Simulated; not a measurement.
# KRb2MoF6: the cost of one run

Method: DFT PBE, scalar-relativistic, plane waves, PAW.

## 1. The structure to begin with

Symmetry: Fm-3m, No. 225, cubic system. The conventional cell has a = 9.213 Å, b = 9.213 Å, c = 9.213 Å, α = 90.00°, β = 90.00°, γ = 90.00°. K (site symmetry m-3m) has 6 F at 2.54 Å as nearest neighbours. Rb (site symmetry -43m) has 12 F at 3.27 Å as nearest neighbours. Around Mo (site symmetry m-3m) lie 6 F at 2.07 Å. Around F (site symmetry 4mm) lie 1 Mo at 2.07 Å and 1 K at 2.54 Å.

Structure file:

```
K Rb Mo F
1.0
     0.00000    4.60665    4.60665
     4.60665    0.00000    4.60665
     4.60665    4.60665    0.00000
K Rb Mo F
1 2 1 6
Direct
  0.50000 0.50000 0.50000
  0.25000 0.25000 0.25000
  0.75000 0.75000 0.75000
  0.00000 0.00000 0.00000
  0.77568 0.22432 0.22432
  0.22432 0.77568 0.22432
  0.22432 0.77568 0.77568
  0.77568 0.22432 0.77568
  0.22432 0.22432 0.77568
  0.77568 0.77568 0.22432
```

It is the result of an earlier relaxation at this level (volume 19.55 Å³/atom; gap on the mesh: 1.72 eV, site moments up to 1.7 μB).

## 2. The same geometry with r2SCAN

File input.yaml:

```yaml
crystal:
  lattice:
    - [0.0, 4.60664983, 4.60664983]
    - [4.60664983, 0.0, 4.60664983]
    - [4.60664983, 4.60664983, 0.0]
  atoms:
    - { symbol: K, position: [0.5, 0.5, 0.5] }
    - { symbol: Rb, position: [0.25, 0.25, 0.25] }
    - { symbol: Rb, position: [0.75, 0.75, 0.75] }
    - { symbol: Mo, position: [0.0, 0.0, 0.0], spin: 1.0 }
    - { symbol: F, position: [0.7756814627, 0.2243185373, 0.2243185373] }
    - { symbol: F, position: [0.2243185373, 0.7756814627, 0.2243185373] }
    - { symbol: F, position: [0.2243185373, 0.7756814627, 0.7756814627] }
    - { symbol: F, position: [0.7756814627, 0.2243185373, 0.7756814627] }
    - { symbol: F, position: [0.2243185373, 0.2243185373, 0.7756814627] }
    - { symbol: F, position: [0.7756814627, 0.7756814627, 0.2243185373] }
basis:
  ecutwfc: 500
kpoints:
  mp_grid: { grid: [6, 6, 6] }
  band_path:
    path:
      - [[0.0, 0.0, 0.0], [0.5, 0.0, 0.5], [0.625, 0.25, 0.625]]
      - [[0.375, 0.375, 0.75], [0.0, 0.0, 0.0], [0.5, 0.5, 0.5], [0.5, 0.25, 0.75], [0.5, 0.0, 0.5]]
    npoints: 14
hamiltonian:
  xc: r2scan
scf:
  occupations: { method: gaussian, width: 0.02 }
  n_extra_bands: 25
output:
  forces: true
  stress: true
  eigenvalues: true
  populations: true
  dos: { projected: true, de: 0.02, nscf_kmesh: { grid: [9, 9, 9] } }
  bader: true
magnetization:
  spin_polarized: true
```

Launch:

```
> dft run input.yaml --threads 2 --pin off --max-ram 5120MiB --backend cpu --events-out ev --progress --plain --runs-dir out
```

Q: Estimate wall time and peak memory on 2 threads of an x86-64 CPU, shared host.

About 5.5 min, with a peak of 1.7 GiB.
